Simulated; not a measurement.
Below is the output of a Python script on the Python package of the program (0.2.0) that makes a single point in a Gaussian basis of C2H8GeO, SMILES C[CH2][GeH2][OH]. Write a script that gives it. Level of theory: Hartree-Fock, def2-SVP basis, multiplicity 1.

```xyz
12

C    -1.4027    0.1931    0.2686
C    -0.1225   -0.0077    0.9495
Ge    1.2215   -0.4771   -0.3643
O     1.5700    0.8874   -1.4966
H    -1.7698   -0.6822   -0.3059
H    -2.2233    0.5078    1.0119
H    -1.3362    1.0846   -0.4553
H     0.2338    0.9301    1.4837
H    -0.2204   -0.8174    1.7228
H     2.5854   -0.7661    0.4163
H     0.8030   -1.7436   -1.1086
H     0.7383    0.8361   -2.0881
```

```console
$ python run_energy.py
crystal:
  periodic: [false, false, false]
  atoms:
    - { symbol: C, position_ang: [-1.4027, 0.1931, 0.2686] }
    - { symbol: C, position_ang: [-0.1225, -0.0077, 0.9495] }
    - { symbol: Ge, position_ang: [1.2215, -0.4771, -0.3643] }
    - { symbol: O, position_ang: [1.57, 0.8874, -1.4966] }
    - { symbol: H, position_ang: [-1.7698, -0.6822, -0.3059] }
    - { symbol: H, position_ang: [-2.2233, 0.5078, 1.0119] }
    - { symbol: H, position_ang: [-1.3362, 1.0846, -0.4553] }
    - { symbol: H, position_ang: [0.2338, 0.9301, 1.4837] }
    - { symbol: H, position_ang: [-0.2204, -0.8174, 1.7228] }
    - { symbol: H, position_ang: [2.5854, -0.7661, 0.4163] }
    - { symbol: H, position_ang: [0.803, -1.7436, -1.1086] }
    - { symbol: H, position_ang: [0.7383, 0.8361, -2.0881] }
basis:
  gaussian:
    orbitals: def2-SVP
hamiltonian:
  xc: hf
output:
  forces: true

c2h8geo: pass   1  E = -60684.193491 eV  gradient 3.9e+01
c2h8geo: pass   2  E = -60684.237700 eV  gradient 3.9e+01
c2h8geo: pass   3  E = -60686.746992 eV  gradient 2.4e+01
c2h8geo: pass   4  E = -60687.805191 eV  gradient 3.9e+00
c2h8geo: pass   5  E = -60687.848268 eV  gradient 1.1e+00
c2h8geo: pass   6  E = -60687.852027 eV  gradient 2.3e-01
c2h8geo: pass   7  E = -60687.853389 eV  gradient 2.4e-01
c2h8geo: pass   8  E = -60687.853615 eV  gradient 2.2e-04
c2h8geo: pass   9  E = -60687.853615 eV  gradient 5.1e-04
c2h8geo: pass  10  E = -60687.853615 eV  gradient 2.1e-05
c2h8geo: pass  11  E = -60687.853615 eV  gradient 2.0e-05
c2h8geo: E = -60687.853615 eV = -2230.2374846 Ha
converged: True  doubts: none
c2h8geo: mean field: -2230.2374846 Ha, <S^2> = 0.0000, stability: minimum
c2h8geo: forces (eV/A)
c2h8geo:   C    -3.4412    2.5046   -0.6984
c2h8geo:   C     1.6499    0.0366    1.7947
c2h8geo:   Ge    2.3938   -0.0962    1.1101
c2h8geo:   O    -3.7382   -1.3392   -1.5061
c2h8geo:   H     0.2404    0.4258    0.4106
c2h8geo:   H     1.0373   -0.6614   -1.2179
c2h8geo:   H    -0.1698   -1.3999    0.8871
c2h8geo:   H    -0.5491   -1.1712   -0.5932
c2h8geo:   H     0.3699    0.6939   -0.6831
c2h8geo:   H    -0.7415    0.1930   -0.6640
c2h8geo:   H    -0.1013    0.0104   -0.3485
c2h8geo:   H     3.0499    0.8037    1.5084
   atom  mulliken  lowdin
0     C    -0.109   0.007
1     C    -0.371  -0.108
2    Ge     0.884   0.214
3     O    -0.617  -0.071
4     H     0.051   0.005
5     H     0.052   0.007
6     H     0.038   0.011
7     H     0.079   0.034
8     H     0.069   0.026
9     H    -0.145  -0.078
10    H    -0.152  -0.083
11    H     0.221   0.037
dipole (e A): [-0.47   -0.1943  0.0684]
```

One script that gives this output:

Script `run_energy.py`:
```python
import logging
import sys

import dft as az
import numpy as np
import pandas as pd

logging.basicConfig(stream=sys.stdout, format="%(name)s: %(message)s")
logger = logging.getLogger("c2h8geo")
logger.setLevel(logging.INFO)

geometry_ang = [
    ("C", (-1.4027, 0.1931, 0.2686)),
    ("C", (-0.1225, -0.0077, 0.9495)),
    ("Ge", (1.2215, -0.4771, -0.3643)),
    ("O", (1.57, 0.8874, -1.4966)),
    ("H", (-1.7698, -0.6822, -0.3059)),
    ("H", (-2.2233, 0.5078, 1.0119)),
    ("H", (-1.3362, 1.0846, -0.4553)),
    ("H", (0.2338, 0.9301, 1.4837)),
    ("H", (-0.2204, -0.8174, 1.7228)),
    ("H", (2.5854, -0.7661, 0.4163)),
    ("H", (0.803, -1.7436, -1.1086)),
    ("H", (0.7383, 0.8361, -2.0881)),
]
mol = az.Crystal.molecule()
for symbol, xyz in geometry_ang:
    mol = mol.atom(symbol, xyz)

setup = (
    mol.calculation()
    .basis(gaussian="def2-SVP")
    .functional("hf")
    .forces()
)
print(setup.to_yaml())
trace = []
res = setup.session().plan().execute(on_event=trace.append)
summary = res.report
for event in trace:
    if event["event"] == "mean_field_evaluation" and event["data"]["evaluation"] <= 25:
        logger.info("pass {evaluation:3d}  E = {energy_ev:.6f} eV  gradient {gradient_ev:.1e}".format(**event["data"]))

logger.info(f"E = {summary['free_energy_ev']:.6f} eV = {summary['free_energy_ev'] / 27.211386246:.7f} Ha")
print("converged:", summary["converged"], " doubts:", summary["published_state_doubts"] or "none")

state = summary["mean_field"]["state"]
logger.info(f"mean field: {state['energy']['hartree']:.7f} Ha, <S^2> = {abs(state['spin_squared']):.4f}, stability: {state.get('stability', {}).get('kind')}")

symbols = [site.symbol for site in mol.cartesian_sites]
logger.info("forces (eV/A)")
for symbol, f in zip(symbols, summary["forces_ev_ang"]):
    logger.info(f"  {symbol:2s} {f[0]:9.4f} {f[1]:9.4f} {f[2]:9.4f}")

charges = summary["charge_distribution"]
table = pd.DataFrame({"atom": symbols, "mulliken": charges["mulliken_charges_e"], "lowdin": charges["lowdin_charges_e"]})
print(table.round(3).to_string())
print("dipole (e A):", np.round(charges["dipole_moment_e_ang"], 4) + 0.0)
```

Caveats:
- Total energies depend on the basis set; only differences at equal settings carry meaning.
- The geometry is a force-field or estimated start, not a minimum of this method, and the basis set is short of its limit.
- The Löwdin charges here are taken after orthogonalising the functions within each atom; they differ from plain Löwdin charges, and their signs can be unphysical.
- Early passes use coarser integrals and grids, so their energies can't be compared with the last.
- Run time: 4.9 s on 1 thread of Arm Neoverse V1, on a shared host, peak memory 0.34 GiB.

(Lines on the test bed's own set-up are left out of the output.)
